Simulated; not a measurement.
# Ta4Sb: what a guessed cell relaxes into, part 3 of 3

Aim: relax a trial structure of Ta4Sb and see where it ends.

DFT PBE, scalar-relativistic, plane waves, PAW.

### Step 4. Final relaxation

The end of the coarse run is made exact in the group found at a tolerance of 0.06 Å and reduced to its primitive cell.

Contents of input.yaml:

```yaml
crystal:
  lattice:
    - [-3.3815986505, 3.3815986505, 2.6061938045]
    - [3.3815986505, -3.3815986505, 2.6061938045]
    - [3.3815986505, 3.3815986505, -2.6061938045]
  atoms:
    - { symbol: Ta, position: [0.2065441978, 0.7934558022, 0.0] }
    - { symbol: Ta, position: [0.7934558022, 0.2065441978, 0.0] }
    - { symbol: Ta, position: [0.7934558022, 0.7934558022, 0.5869116044] }
    - { symbol: Ta, position: [0.2065441978, 0.2065441978, 0.4130883956] }
    - { symbol: Sb, position: [0.5, 0.5, 0.0] }
basis:
  ecutwfc: 420
kpoints:
  mp_grid: { grid: [10, 10, 10] }
hamiltonian:
  xc: pbe
scf:
  occupations: { method: gaussian, width: 0.1 }
output:
  forces: true
  stress: true
  eigenvalues: true
  write_density: true
  write_potential: true
  elf: true
  volumetric_format: npy
relax:
  adjacent_minimum: "off"
  f_tol: 0.01
  max_steps: 80
  cell: { stress_tol: 0.05 }
```

The run is started by

```
$ dft run input.yaml --threads 1 --pin off --max-ram 2560MiB --backend cpu --events-out ev --progress --plain --runs-dir out
```

The log of the run:

```text
Warning: RAYON_NUM_THREADS=1 ignored (pool sized by the plan → 1); use --threads N
Engine: dft, x86_64-unknown-linux-gnu
Pseudopotentials: kind: paw
Pseudopotential: Ta, paw, valence charge 13, recommended cutoff 420 eV (normal), Ta.paw
Pseudopotential: Sb, paw, valence charge 15, recommended cutoff 420 eV (normal), Sb.paw
Functional definition: PBE
  parameter kappa = 0.804
  parameter beta = 0.06672455060314922
  exchange = pbe_x(kappa = kappa, mu = beta*pi^2/3)
  correlation = pbe_c(beta = beta)
Crystal: 5 atoms, lattice volume = 119.209 Å³
Basis set: ecut = 420 eV, 2337 PW (Γ), exchange–correlation on 80×80×80 points (8 copies of the dense FFT grid, shifted against one another)
Bands: 41, of which v1, the nominal top of the filled ones, is band 34 counted from 1 (33 counted from 0)
Symmetry: 16 space group operations
Space group: I4/mmm (ITA 139), of the structure as read, at distance tolerance 4.9e-5 Å
k-points: 102 of 1000
Non-local potential: Ta, projectors of the file, l = 0: 3, l = 1: 2, l = 2: 2, l = 3: 1
Non-local potential: Sb, projectors of the file, l = 0: 2, l = 1: 2, l = 2: 2, l = 3: 2
PAW form: soft (Blöchl's): semilocal exchange-correlation on the pseudo side does not see the compensation charge
PAW one-centre angular grid: Ta, 590 points (default); XC on 64 Gauss nodes
PAW one-centre angular grid: Sb, 590 points (default); XC on 64 Gauss nodes
Initial density: superposition of atomic densities (neutral atoms: chi_scale 0, normalization atom), corrected by the library's trained network
Initial wavefunctions: pseudopotential atomic-orbital guess
Functional: x = pbe(κ = 0.804, μ = 0.2195149727645171), c = pbe(β = 0.06672455060314922)
SCF iter   1: F=—  HF=-46206.519564 eV  |F-HF|=—  |Δ(HF+E_count)|=         —  Δρ=1.00e-2  dr2=1.07e-1  ethr=1.77e-3  ⟨swp⟩=6.4  Hψ=17284  notcnv=0
preconditioner: auto → Kerker (q_TF=auto, 2.478 Å⁻¹)  [metal: Δε(μ)=0.003 eV  Ē_g=4.200 eV  σ=0.100 eV  W_gap=0.01  n_scr=34 (ndim 8)  ℏωp=17.0 eV  f_vac=0.000  D(μ)=7.38/eV (n_scr^D=70)]
SCF iter   2: F=—  HF=-46206.503537 eV  |F-HF|=—  |Δ(HF+E_count)|=   1.60e-2  Δρ=5.54e-3  dr2=3.43e-2  ethr=1.59e-4  ⟨swp⟩=1.1  Hψ=5025  notcnv=0
SCF iter   3: F=—  HF=-46206.497462 eV  |F-HF|=—  |Δ(HF+E_count)|=   6.08e-3  Δρ=7.65e-4  dr2=9.73e-4  ethr=5.12e-5  ⟨swp⟩=2.1  Hψ=4610  notcnv=0
SCF iter   4: F=—  HF=-46206.497461 eV  |F-HF|=—  |Δ(HF+E_count)|=   1.01e-6  Δρ=2.02e-4  dr2=8.59e-5  ethr=1.45e-6  ⟨swp⟩=2.0  Hψ=5075  notcnv=0
SCF iter   5: F=—  HF=-46206.497460 eV  |F-HF|=—  |Δ(HF+E_count)|=   4.91e-7  Δρ=6.90e-5  dr2=1.12e-5  ethr=1.28e-7  ⟨swp⟩=2.0  Hψ=5225  notcnv=0
SCF iter   6: F=—  HF=-46206.497460 eV  |F-HF|=—  |Δ(HF+E_count)|=   1.16e-7  Δρ=2.04e-5  dr2=7.63e-7  ethr=1.67e-8  ⟨swp⟩=2.0  Hψ=5735  notcnv=0
SCF iter   7: F=-46206.497460 eV  HF=-46206.497460 eV  |F-HF|=6.75e-9  |Δ(HF+E_count)|=   4.46e-9  Δρ=6.73e-6  dr2=8.00e-8  ethr=1.49e-10  ⟨swp⟩=15.0  Hψ=30052  notcnv=0
SCF 1 converged in 7 iterations: F = -46206.497460 eV  dr2 = 8.00e-8
relax step   1: F+E_penalty+E_count = -46206.49746024 eV  Δ(F+E_penalty+E_count) = +0.000e0 eV  max|allowed force component| = 1.126e-1 eV/Å  Δτ_max = 0.0000 Å  P = -0.476 GPa  Ω = 119.209 Å³  (7 SCF iters, dr2 threshold 1.00e-7 eV, accepted)
Crystal: 5 atoms, lattice volume = 117.454 Å³
Basis set: ecut = 420 eV, 2285 PW (Γ), exchange–correlation on 80×80×80 points (8 copies of the dense FFT grid, shifted against one another)
Initial density: handed on by an earlier stage of this run
Initial wavefunctions: those handed on with the density
iter 1 solved again at ethr=1.11e-4 eV; its pass at ethr=3.10e-3 eV (dr2=7.42e-2 eV) is discarded
SCF iter   1: F=—  HF=-46206.514497 eV  |F-HF|=—  |Δ(HF+E_count)|=         —  Δρ=6.37e-3  dr2=7.47e-2  ethr=1.11e-4  ⟨swp⟩=1.0  Hψ=22034  notcnv=0
preconditioner: auto → Kerker (q_TF=auto, 2.485 Å⁻¹)  [metal: Δε(μ)=0.013 eV  Ē_g=4.241 eV  σ=0.100 eV  W_gap=0.07  n_scr=34 (ndim 8)  ℏωp=17.1 eV  f_vac=0.000  D(μ)=7.29/eV (n_scr^D=70)]
SCF iter   2: F=—  HF=-46206.503167 eV  |F-HF|=—  |Δ(HF+E_count)|=   1.13e-2  Δρ=3.59e-3  dr2=2.65e-2  ethr=1.11e-4  ⟨swp⟩=1.0  Hψ=4182  notcnv=0
SCF iter   3: F=—  HF=-46206.496801 eV  |F-HF|=—  |Δ(HF+E_count)|=   6.37e-3  Δρ=4.56e-4  dr2=4.11e-4  ethr=3.95e-5  ⟨swp⟩=2.0  Hψ=5440  notcnv=0
SCF iter   4: F=—  HF=-46206.496758 eV  |F-HF|=—  |Δ(HF+E_count)|=   4.36e-5  Δρ=1.43e-4  dr2=5.41e-5  ethr=6.14e-7  ⟨swp⟩=2.0  Hψ=5403  notcnv=0
SCF iter   5: F=—  HF=-46206.496754 eV  |F-HF|=—  |Δ(HF+E_count)|=   4.17e-6  Δρ=4.47e-5  dr2=5.71e-6  ethr=8.07e-8  ⟨swp⟩=2.1  Hψ=5224  notcnv=0
SCF iter   6: F=—  HF=-46206.496753 eV  |F-HF|=—  |Δ(HF+E_count)|=   3.65e-7  Δρ=1.48e-5  dr2=5.14e-7  ethr=8.53e-9  ⟨swp⟩=2.0  Hψ=5286  notcnv=0
SCF iter   7: F=-46206.496753 eV  HF=-46206.496753 eV  |F-HF|=2.70e-9  |Δ(HF+E_count)|=   4.84e-9  Δρ=3.95e-6  dr2=1.72e-8  ethr=7.46e-10  ⟨swp⟩=11.9  Hψ=29131  notcnv=0
SCF 2 converged in 7 iterations: F = -46206.496753 eV  dr2 = 1.72e-8
relax step   2: F+E_penalty+E_count = -46206.49675331 eV  Δ(F+E_penalty+E_count) = +7.069e-4 eV  max|allowed force component| = 1.487e-1 eV/Å  Δτ_max = 0.0346 Å  P = +1.677 GPa  Ω = 117.454 Å³  energy of the carried Pulay correction = +4.681e-4 eV  (7 SCF iters, dr2 threshold 5.00e-7 eV, rejected (line search))
Crystal: 5 atoms, lattice volume = 119.312 Å³
Basis set: ecut = 420 eV, 2357 PW (Γ), exchange–correlation on 80×80×80 points (8 copies of the dense FFT grid, shifted against one another)
iter 1 solved again at ethr=3.76e-5 eV; its pass at ethr=3.10e-3 eV (dr2=2.52e-2 eV) is discarded
SCF iter   1: F=—  HF=-46206.515167 eV  |F-HF|=—  |Δ(HF+E_count)|=         —  Δρ=3.37e-3  dr2=2.52e-2  ethr=3.76e-5  ⟨swp⟩=1.0  Hψ=21070  notcnv=0
preconditioner: auto → Kerker (q_TF=auto, 2.478 Å⁻¹)  [metal: Δε(μ)=0.003 eV  Ē_g=4.214 eV  σ=0.100 eV  W_gap=0.02  n_scr=34 (ndim 8)  ℏωp=17.0 eV  f_vac=0.000  D(μ)=7.97/eV (n_scr^D=70)]
SCF iter   2: F=—  HF=-46206.511159 eV  |F-HF|=—  |Δ(HF+E_count)|=   4.01e-3  Δρ=1.88e-3  dr2=8.76e-3  ethr=3.76e-5  ⟨swp⟩=1.0  Hψ=4182  notcnv=0
SCF iter   3: F=—  HF=-46206.508979 eV  |F-HF|=—  |Δ(HF+E_count)|=   2.18e-3  Δρ=2.58e-4  dr2=1.50e-4  ethr=1.31e-5  ⟨swp⟩=2.0  Hψ=5443  notcnv=0
SCF iter   4: F=—  HF=-46206.508961 eV  |F-HF|=—  |Δ(HF+E_count)|=   1.86e-5  Δρ=8.66e-5  dr2=2.01e-5  ethr=2.25e-7  ⟨swp⟩=2.0  Hψ=5388  notcnv=0
SCF iter   5: F=—  HF=-46206.508961 eV  |F-HF|=—  |Δ(HF+E_count)|=   3.41e-7  Δρ=2.59e-5  dr2=1.94e-6  ethr=3.00e-8  ⟨swp⟩=2.1  Hψ=5263  notcnv=0
SCF iter   6: F=—  HF=-46206.508962 eV  |F-HF|=—  |Δ(HF+E_count)|=   5.43e-7  Δρ=8.72e-6  dr2=1.73e-7  ethr=2.90e-9  ⟨swp⟩=2.0  Hψ=5616  notcnv=0
SCF iter   7: F=—  HF=-46206.508962 eV  |F-HF|=—  |Δ(HF+E_count)|=   1.53e-9  Δρ=2.27e-6  dr2=5.90e-9  ethr=2.58e-10  ⟨swp⟩=2.0  Hψ=5770  notcnv=0
SCF iter   8: F=—  HF=-46206.508962 eV  |F-HF|=—  |Δ(HF+E_count)|=  2.04e-10  Δρ=4.10e-7  dr2=2.61e-10  ethr=8.81e-12  ⟨swp⟩=2.0  Hψ=5721  notcnv=0
SCF iter   9: F=-46206.508962 eV  HF=-46206.508962 eV  |F-HF|=7.28e-12  |Δ(HF+E_count)|=  7.28e-12  Δρ=8.06e-8  dr2=8.78e-12  ethr=1.00e-12  ⟨swp⟩=7.7  Hψ=20711  notcnv=0
SCF 3 converged in 9 iterations: F = -46206.508962 eV  dr2 = 8.78e-12
relax step   3: F+E_penalty+E_count = -46206.50896167 eV  Δ(F+E_penalty+E_count) = -1.150e-2 eV  max|allowed force component| = 4.707e-3 eV/Å  Δτ_max = 0.0189 Å  P = -0.349 GPa  Ω = 119.312 Å³  energy of the carried Pulay correction = -2.725e-5 eV  (9 SCF iters, accepted)
[... 12 lines left out ...]
relax step   4: F+E_penalty+E_count = -46206.50968172 eV  Δ(F+E_penalty+E_count) = -7.201e-4 eV  max|allowed force component| = 9.754e-3 eV/Å  Δτ_max = 0.0018 Å  P = +0.106 GPa  Ω = 118.832 Å³  energy of the carried Pulay correction = +1.000e-4 eV  (6 SCF iters, dr2 threshold 5.00e-7 eV, accepted)
[... 12 lines left out ...]
relax step   5: F+E_penalty+E_count = -46206.50971667 eV  Δ(F+E_penalty+E_count) = -3.494e-5 eV  max|allowed force component| = 8.196e-4 eV/Å  Δτ_max = 0.0006 Å  P = -0.004 GPa  Ω = 118.938 Å³  energy of the carried Pulay correction = +7.202e-5 eV  (6 SCF iters, dr2 threshold 5.28e-8 eV, accepted)
Initial wavefunctions: pseudopotential atomic-orbital guess (no wavefunctions were taken with the density)
iter 1 solved again at ethr=6.52e-8 eV; its pass at ethr=3.10e-3 eV (dr2=4.37e-5 eV) is discarded
SCF iter   1: F=—  HF=-46206.509587 eV  |F-HF|=—  |Δ(HF+E_count)|=         —  Δρ=9.72e-5  dr2=2.60e-7  ethr=6.52e-8  ⟨swp⟩=4.0  Hψ=28184  notcnv=0
preconditioner: auto → Kerker (q_TF=auto, 2.479 Å⁻¹)  [metal: Δε(μ)=0.001 eV  Ē_g=4.214 eV  σ=0.100 eV  W_gap=0.01  n_scr=34 (ndim 8)  ℏωp=17.0 eV  f_vac=0.000  D(μ)=7.72/eV (n_scr^D=70)]
SCF iter   2: F=—  HF=-46206.509643 eV  |F-HF|=—  |Δ(HF+E_count)|=   5.55e-5  Δρ=4.93e-5  dr2=6.78e-8  ethr=3.88e-10  ⟨swp⟩=2.1  Hψ=7094  notcnv=0
SCF iter   3: F=—  HF=-46206.509661 eV  |F-HF|=—  |Δ(HF+E_count)|=   1.87e-5  Δρ=4.79e-7  dr2=2.22e-10  ethr=1.01e-10  ⟨swp⟩=1.0  Hψ=4183  notcnv=0
SCF iter   4: F=—  HF=-46206.509661 eV  |F-HF|=—  |Δ(HF+E_count)|=  5.09e-11  Δρ=2.11e-7  dr2=7.25e-11  ethr=1.00e-12  ⟨swp⟩=2.0  Hψ=5541  notcnv=0
iter 5 did not close the SCF: its close was put off for the readings that it lacked (scf_convergence_deferred on its scf_iter line)
SCF iter   5: F=-46206.509661 eV  HF=-46206.509661 eV  |F-HF|=1.46e-11  |Δ(HF+E_count)|=  3.64e-11  Δρ=6.47e-8  dr2=1.26e-11  ethr=1.00e-12  ⟨swp⟩=1.0  Hψ=4182  notcnv=0
iter 6 did not close the SCF: its close was put off for the readings that it lacked (scf_convergence_deferred on its scf_iter line)
SCF iter   6: F=-46206.509661 eV  HF=-46206.509661 eV  |F-HF|=1.46e-11  |Δ(HF+E_count)|=  7.28e-12  Δρ=2.96e-8  dr2=1.71e-12  ethr=1.00e-12  ⟨swp⟩=1.0  Hψ=4182  notcnv=0
iter 7 did not close the SCF: its close was put off for the readings that it lacked (scf_convergence_deferred on its scf_iter line)
SCF iter   7: F=-46206.509661 eV  HF=-46206.509661 eV  |F-HF|=0.00e0  |Δ(HF+E_count)|=    0.00e0  Δρ=1.03e-8  dr2=1.11e-13  ethr=1.00e-12  ⟨swp⟩=1.0  Hψ=4182  notcnv=0
iter 8 did not close the SCF: its close was put off for the readings that it lacked (scf_convergence_deferred on its scf_iter line)
SCF iter   8: F=-46206.509661 eV  HF=-46206.509661 eV  |F-HF|=1.46e-11  |Δ(HF+E_count)|=  7.28e-12  Δρ=2.55e-9  dr2=8.35e-15  ethr=1.00e-12  ⟨swp⟩=1.0  Hψ=4182  notcnv=0
SCF iter   9: F=-46206.509661 eV  HF=-46206.509661 eV  |F-HF|=0.00e0  |Δ(HF+E_count)|=  7.28e-12  Δρ=3.85e-10  dr2=1.49e-16  ethr=1.00e-12  ⟨swp⟩=3.1  Hψ=12987  notcnv=0
SCF 6 converged in 9 iterations: F = -46206.509661 eV  dr2 = 1.49e-16
relax step   6: F+E_penalty+E_count = -46206.50966147 eV  Δ(F+E_penalty+E_count) = +5.520e-5 eV  max|allowed force component| = 8.358e-4 eV/Å  Δτ_max = 0.0000 Å  P = -0.005 GPa  Ω = 118.938 Å³  stress off target by 9.18e-3 GPa  SCF on the basis re-selected at this cell (its energy is not comparable with the rows above)  (9 SCF iters)
basis re-selected at this cell: Δ(F+E_penalty+E_count) = +5.520e-5 eV, ΔP = -0.000 GPa vs the last step (what re-selecting the basis moved, of the pressure what is left beyond the Pulay correction that the steps carried, after the strain that the cell walked since its last selection, with what the two solves' SCF thresholds leave and, on support functions, any second-order correction that the steps lacked; it is no measure of the basis error at this ecutwfc). This SCF's stress stands 9.18e-3 GPa from its target on what of the cell is left free (relax.cell.stress_tol is 5.00e-2 GPa) and its largest allowed force component is 8.36e-4 eV/Å (relax.f_tol is 1.00e-2 eV/Å): within both
SCF converged after 9 iterations
Free energy (F): -46206.509661 eV
Harris-Foulkes:  -46206.509661 eV  (|F-HF|=0.00e0)
Internal energy: -46206.471043 eV  (E = F + TS)
E sigma→0 (E₀):  -46206.490352 eV
Entropy (-TS):   -0.038618 eV (-7.724 meV/atom)
Fermi energy:    13.508027 eV
--- Per-component energies (eV) ---
  E_band       = -811.442181
  E_kinetic    = 1665.062795
  E_local      = -4840.201103  (includes V_loc(G=0)·N_el)
  E_nonlocal   = 427.543534
  E_hartree    = 1894.926667
  E_xc         = -1006.438419
  E_vxc        = -904.904242  (∫ρ·V_xc dr)
  E_paw        = -38163.773289  (= ΣΔE_a)
  E_vpaw       = -948.797101  (= ΣTr[D̂ρ^β])
  E_aug_tail   = 0.000601  (compensation charges beyond the density's cutoff)
  E_ewald      = -6183.591830
  E_smearing   = -0.038618  (= −TS)
  E_closure    = 0.000000  (closes the sum)
  Σ components = -46206.509661   (vs F -46206.509661, Δ=0.00e0)
--- Forces (eV/Å), atoms counted from 1 ---
  atom   1  Ta     0.00083575    -0.00083575     0.00000000
  atom   2  Ta    -0.00083575     0.00083575     0.00000000
  atom   3  Ta     0.00083575     0.00083575     0.00000000
  atom   4  Ta    -0.00083575    -0.00083575     0.00000000
  atom   5  Sb    -0.00000000     0.00000000     0.00000000
  max |Σ_I F_I| component: 2.17e-19 eV/Å
--- Stress (GPa, compression-positive) ---
       -0.009182       0.000000       0.000000
        0.000000      -0.009182       0.000000
        0.000000       0.000000       0.004784
  P = ⅓ Tr σ = -0.0045 GPa (-0.045 kbar)
--- Band table (eV; the first three rows and the last of 102) ---
  k-point 0: bands = ["-54.0382", "-53.9676", "-53.9093", "-53.9093", "-21.0936", "-21.0936", "-20.8517", "-20.7581", "-20.7581", "-20.6319", "-20.2951", "-20.2951", "-20.2924", "-20.0763", "-20.0621", "-19.9495", "-15.7119", "-15.7100", "-15.6883", "-15.6883", "-15.6609", "2.5717", "8.8550", "9.8930", "9.8930", "9.9002", "11.0480", "11.2827", "11.8069", "12.1772", "13.0630", "13.4343", "13.4343", "14.7133", "15.0435", "15.0435", "15.2715", "15.7999", "15.7999", "16.2237", "16.2237"]
  k-point 1: bands = ["-54.0370", "-53.9703", "-53.9093", "-53.9079", "-21.0939", "-21.0936", "-20.8505", "-20.7576", "-20.7554", "-20.6356", "-20.2983", "-20.2913", "-20.2898", "-20.0807", "-20.0591", "-19.9521", "-15.7124", "-15.7099", "-15.6886", "-15.6883", "-15.6608", "2.6198", "8.9070", "9.3959", "9.8945", "10.2676", "11.0987", "11.3412", "11.8740", "12.1830", "13.1409", "13.4079", "13.4153", "14.4148", "14.7568", "15.0461", "15.0886", "15.8066", "16.0522", "16.0961", "16.1583"]
  k-point 2: bands = ["-54.0332", "-53.9773", "-53.9093", "-53.9047", "-21.0946", "-21.0937", "-20.8483", "-20.7550", "-20.7477", "-20.6462", "-20.3032", "-20.2924", "-20.2747", "-20.0932", "-20.0506", "-19.9596", "-15.7136", "-15.7095", "-15.6895", "-15.6883", "-15.6606", "2.7517", "8.8453", "9.0533", "9.9001", "10.5875", "11.2486", "11.3394", "12.0654", "12.2032", "13.2546", "13.3412", "13.4665", "13.8827", "14.0925", "15.0351", "15.0372", "15.1079", "15.6466", "16.0684", "16.5572"]
  k-point 101: bands = ["-54.0027", "-54.0027", "-53.9450", "-53.8742", "-21.1537", "-21.0334", "-20.8669", "-20.7791", "-20.6972", "-20.6972", "-20.2936", "-20.2098", "-20.2097", "-20.2097", "-20.0047", "-20.0047", "-15.7215", "-15.7043", "-15.6919", "-15.6919", "-15.6598", "3.6157", "7.8835", "7.8835", "10.5429", "10.6099", "11.6960", "11.6960", "12.0976", "12.5969", "12.5969", "12.9255", "13.7441", "13.7441", "13.8193", "14.1017", "14.5341", "14.5341", "15.1718", "15.7035", "15.9585"]
--- Relaxed structure (5 steps of the walk, 4 accepted, 1 SCFs on fresh bases) ---
  F+E_penalty+E_count = -46206.50966147 eV   max|allowed force component| = 8.358e-4 eV/Å   (the final SCF, on the basis selected at the relaxed cell)
  cell:  # Å, volume = 118.9378 Å³
    - [-3.397286563155075, 3.397286563155075, 2.5762941252559797]
    - [3.397286563155075, -3.397286563155075, 2.5762941252559797]
    - [3.397286563155075, 3.397286563155075, -2.5762941252559797]
  atoms:
    - { symbol: Ta, position: [0.20444568059371981, 0.7955543194062802, 0.0] }
    - { symbol: Ta, position: [0.7955543194062802, 0.20444568059371981, 0.0] }
    - { symbol: Ta, position: [0.7955543194062802, 0.7955543194062802, 0.5911086388125603] }
    - { symbol: Ta, position: [0.20444568059371984, 0.20444568059371984, 0.4088913611874397] }
    - { symbol: Sb, position: [0.5, 0.5, 2.5649458366685713e-20] }
```

It took 6.3 min on 1 thread of Intel Xeon at 2.50GHz (Skylake/Cascade Lake), shared host; peak memory 0.68 GiB.

Step by step:

| step | energy from step 1 (eV/cell) | largest force component (eV/Å) | pressure (GPa) | volume (Å³) |
| --- | --- | --- | --- | --- |
| 1 | 0.0000 | 0.1126 | -0.48 | 119.21 |
| 2 | 0.0007 | 0.1487 | 1.68 | 117.45 |
| 3 | -0.0115 | 0.0047 | -0.35 | 119.31 |
| 4 | -0.0122 | 0.0098 | 0.11 | 118.83 |
| 5 | -0.0123 | 0.0008 | 0.00 | 118.94 |
| 6 | -0.0122 | 0.0008 | 0.00 | 118.94 |

Step 1 is the start. Step 6 repeats the geometry before it on a plane-wave basis chosen anew for that cell, so its energy need not be comparable with the rows above. Step 2 was tried and not accepted.

Lengths and angles in the start's conventional setting:

|  | before | after | change |
| --- | --- | --- | --- |
| a (Å) | 6.763 | 6.795 | +0.5 % |
| b (Å) | 6.763 | 6.795 | +0.5 % |
| c (Å) | 5.212 | 5.153 | -1.1 % |
| volume (Å³/atom) | 23.84 | 23.79 | -0.2 % |
| shortest distance (Å) | 2.736 | 2.721 | -0.5 % |
| space group (0.01 Å) | I4/mmm | I4/mmm | same |

Forces and stress were held to the start's 16 operations: a distortion of lower symmetry was not tested.

The maps below are laid out on this run's own conventional cell (a, b, c = 6.795, 6.795, 5.153 Å).

Density in a lattice plane of the grid's cell (edges 6.79 and 6.79 Å, at 0.000 of the third edge), which holds Ta and Sb.

Values in e/Å³, 12 rows by 12 columns:
```
 0.23  0.33  1.36  1.26  0.27  0.08  0.05  0.08  0.27  1.26  1.36  0.34
 0.41  1.36  4.29  4.26  1.08  0.12  0.07  0.12  1.08  4.26  4.29  1.36
 0.42  1.26  4.26  4.18  1.00  0.18  0.13  0.18  1.00  4.20  4.26  1.26
 0.20  0.27  1.08  1.00  0.34  0.34  0.40  0.34  0.34  1.00  1.08  0.27
 0.07  0.08  0.12  0.18  0.34  1.20  4.17  1.21  0.34  0.18  0.12  0.08
 0.05  0.05  0.07  0.13  0.40  4.17 23.20  4.17  0.40  0.13  0.07  0.05
 0.07  0.08  0.12  0.18  0.34  1.21  4.17  1.20  0.34  0.18  0.12  0.08
 0.20  0.27  1.08  1.00  0.34  0.34  0.40  0.34  0.34  1.00  1.08  0.27
 0.42  1.26  4.26  4.20  1.00  0.18  0.13  0.18  1.00  4.18  4.26  1.26
 0.41  1.36  4.29  4.26  1.08  0.12  0.07  0.12  1.08  4.26  4.29  1.36
 0.23  0.34  1.36  1.26  0.27  0.08  0.05  0.08  0.27  1.26  1.36  0.33
 0.18  0.23  0.41  0.42  0.20  0.07  0.05  0.07  0.20  0.42  0.41  0.23
```
Columns run along the first of these edges and rows up along the second, over one cell in 12 and 12 even steps from the bottom left corner. Atoms in the plane (fractional): Ta at (0.80, 0.20), Ta at (0.20, 0.80), Ta at (0.80, 0.80), Ta at (0.20, 0.20), Sb at (0.50, 0.50).

ELF in the same plane.

Ten even steps from '0' (0.00) to '9' (0.78):
```
643345544322222344554334
632578752111111125787523
745876895211111259867854
867830597322222379503876
866865795233433259756866
853699852355555325899635
642245323555455532354224
432122245543234554222123
222112355420002455321122
221122455310001355422112
222112355420002455321122
432122245543234554222123
642245323555455532354224
853699852355555325899635
866865795233433259756866
867830597322222379503876
745876895211111259867854
632578752111111125787523
643345544322222344554334
665678887532223578887656
```
Columns run along the first of these edges and rows up along the second, over one cell in 24 and 20 even steps from the bottom left corner. Atoms in the plane (fractional): Ta at (0.80, 0.20), Ta at (0.20, 0.80), Ta at (0.80, 0.80), Ta at (0.20, 0.20), Sb at (0.50, 0.50).

Both are smooth fields of the valence electrons: close to the nuclei they are not physical.

Outside the cores ELF peaks at 0.69 on the Ta–Ta line, 1.4 Å from Ta; 0.54 between the atoms, 2.0 Å from Ta; 0.51 beside Sb, off the lines to its neighbours, 1.3 Å from Sb.

### Step 5. What came out

What follows sums up all 3 parts. Changes of volume or cell count from the first structure of part 1.

| quantity | value |
| --- | --- |
| symmetry at the end (tolerance 0.05 Å) | space group I4/mmm (No. 139) |
| conventional cell | a = 6.795 Å, b = 6.795 Å, c = 5.153 Å, α = 90.00°, β = 90.00°, γ = 90.00° |
| volume | 23.79 Å³/atom |
| energy over the elements | +1.40 eV/atom |
| gap on the mesh | none (metal) |

What this shows: The space group I4/mmm (No. 139) is kept, and the volume per atom grows by 6.9 % from the first guess. The formation energy is positive, so the separate elements lie lower. No finished test with a distortion of lower symmetry is shown, so the end may be a saddle point. Spin-orbit coupling is left out for Sb, Ta.
